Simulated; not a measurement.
# C2H5NSi: atomisation energy, by script

How much energy holds C2H5NSi together? Aim: an atomisation energy, for C2H5NSi, run from a script. SMILES: C[SiH]1C=N1.

All numbers are computed with the Python package of the program. Level of theory: B3LYP/aug-cc-pVDZ.

### Step 1. The structure

Bond lengths: C1–Si2 1.766 Å, Si2–C3 1.737 Å, Si2–N4 1.761 Å, C3–N4 1.188 Å, C1–H5 1.150 Å, C1–H6 1.104 Å, C1–H7 1.126 Å, Si2–H8 1.513 Å, C3–H9 1.127 Å. Angles (14 of 16 angles, heavy atoms first): C1–Si2–C3 120.4°, C1–Si2–N4 105.9°, C3–Si2–N4 39.7°, Si2–C3–N4 71.2°, Si2–N4–C3 69.1°, C1–Si2–H8 115.2°, C3–Si2–H8 120.2°, N4–Si2–H8 105.9°, Si2–C1–H5 112.6°, Si2–C1–H6 116.2°, Si2–C1–H7 113.7°, Si2–C3–H9 149.2°, N4–C3–H9 139.5°, H5–C1–H6 104.2°.

The script reads c2h5nsi.xyz:

```xyz
9

C    -0.42950    1.20730    0.05790
Si    0.65260   -0.15720   -0.23760
C     0.34230   -1.69990    0.49890
N    -0.38790   -1.56510   -0.42860
H    -1.27740    1.27580   -0.71670
H    -0.95030    1.21500    1.03100
H     0.07950    2.21020   -0.00500
H     1.46870   -0.07000   -1.50830
H     0.59050   -2.46250    1.29140
```

### Step 2. Script

Input file run_tae.py:

```python
"""Atomisation energy of C2H5NSi at the given geometry."""

from collections import Counter

import dft as az


def energy_of(molecule, charge=0, unpaired=0):
    calc = molecule.calculation().basis(gaussian="aug-cc-pVDZ").functional("B3LYP")
    if charge:
        calc = calc.charge(charge)
    if unpaired:
        calc = calc.spin("collinear", total=unpaired)
    report = calc.run(threads=1).report
    if report["published_state_doubts"]:
        print("  doubts:", report["published_state_doubts"])
    return report["free_energy_ev"]


def main() -> None:
    c2h5nsi = az.Crystal.molecule_from_extxyz("c2h5nsi.xyz")

    # Hund ground states
    unpaired = {"C": 2, "Si": 2, "N": 3, "H": 1}
    counts = Counter(site.symbol for site in c2h5nsi.cartesian_sites)
    atom_energy = {s: energy_of(az.Crystal.molecule().atom(s, (0, 0, 0)), 0, unpaired[s]) for s in counts}
    whole = energy_of(c2h5nsi, 0, 0)
    for s, e in atom_energy.items():
        print(f"{s:2s} x{counts[s]}  {e:14.5f} eV")
    print(f"C2H5NSi: {whole:.5f} eV")
    split = sum(counts[s] * e for s, e in atom_energy.items()) - whole
    print(f"atomisation energy (no zero-point term): {split:.3f} eV, {split / sum(counts.values()):.3f} eV an atom")


if __name__ == "__main__":
    main()
```

### Step 3. The calls as engine input

The package turns the script's settings into the engine's input (first run):

```yaml
crystal:
  periodic: [false, false, false]
  atoms:
    - { symbol: C, position_ang: [0.0, 0.0, 0.0] }
basis:
  gaussian:
    orbitals: aug-cc-pVDZ
hamiltonian:
  xc: b3lyp
magnetization:
  spin_polarized: true
  initial_magnetization: 2.0
```

### Step 4. Launch

The run is started by

```bash
python run_tae.py
```

Output:

```text
C  x2     -1030.06513 eV
Si x1     -7874.69875 eV
N  x1     -1485.57406 eV
H  x5       -13.65079 eV
C2H5NSi: -11521.61332 eV
atomisation energy (no zero-point term): 32.956 eV, 3.662 eV an atom
```

Wall time 9.9 s (1 thread of AMD EPYC 7R43 (Zen 3), shared host); peak memory 0.3 GiB.

### Step 5. What changed from run to run

The engine's inputs for some of the other runs:

Run 2, against run 1:

```diff
@@ -4 +4 @@
-    - { symbol: C, position_ang: [0.0, 0.0, 0.0] }
+    - { symbol: Si, position_ang: [0.0, 0.0, 0.0] }
```

Run 4, against run 1:

```diff
@@ -4 +4 @@
-    - { symbol: C, position_ang: [0.0, 0.0, 0.0] }
+    - { symbol: H, position_ang: [0.0, 0.0, 0.0] }
@@ -12 +12 @@
-  initial_magnetization: 2.0
+  initial_magnetization: 1.0
```

Run 5, against run 1:

```diff
@@ -4 +4,9 @@
-    - { symbol: C, position_ang: [0.0, 0.0, 0.0] }
+    - { symbol: C, position_ang: [-0.4295, 1.2073, 0.0579] }
+    - { symbol: Si, position_ang: [0.6526, -0.1572, -0.2376] }
+    - { symbol: C, position_ang: [0.3423, -1.6999, 0.4989] }
+    - { symbol: "N", position_ang: [-0.3879, -1.5651, -0.4286] }
+    - { symbol: H, position_ang: [-1.2774, 1.2758, -0.7167] }
+    - { symbol: H, position_ang: [-0.9503, 1.215, 1.031] }
+    - { symbol: H, position_ang: [0.0795, 2.2102, -0.005] }
+    - { symbol: H, position_ang: [1.4687, -0.07, -1.5083] }
+    - { symbol: H, position_ang: [0.5905, -2.4625, 1.2914] }
@@ -10,3 +17,0 @@
-magnetization:
-  spin_polarized: true
-  initial_magnetization: 2.0
```

Lines on the test bed's own set-up are left out of the output.

### Step 6. Run by run

One row for each of the 5 runs:

| run | system | unpaired or total moment | energy (eV) | <S²> | SCF cycles | CPU time (s) |
| --- | --- | --- | --- | --- | --- | --- |
| 1 | C | 2 | -1030.0651 | 2.00 | 11 | 0.37 |
| 2 | Si | 2 | -7874.6987 | 2.00 | 23 | 0.99 |
| 3 | N | 3 | -1485.5741 | 3.75 | 10 | 0.21 |
| 4 | H | 1 | -13.6508 | 0.75 | 10 | 0.14 |
| 5 | C2H5NSi | not set | -11521.6133 | 0.00 | 16 | 7.1 |

Totals carry meaning only in balanced differences at one level of theory.

### Step 7. Outcome

| quantity | value |
| --- | --- |
| atomisation energy, no zero point | 32.956 eV |
| runs compared | 5 |

**Reading.** Zero-point motion and spin-orbit terms of the atoms are left out, and both would lower it. 32.956 eV from the electronic energies, without the zero-point term. What to keep in mind:
- The geometry is a force-field or estimated start, not a minimum of this method, and the basis set is short of its limit. All parts are taken at fixed geometry, without zero-point energy.
- b3lyp holds the VWN-RPA fit, as in Gaussian; the form of ORCA and Turbomole is b3lyp5.
- For Al to Cl the sets with a tight d function, cc-pV(X+d)Z, are usual.
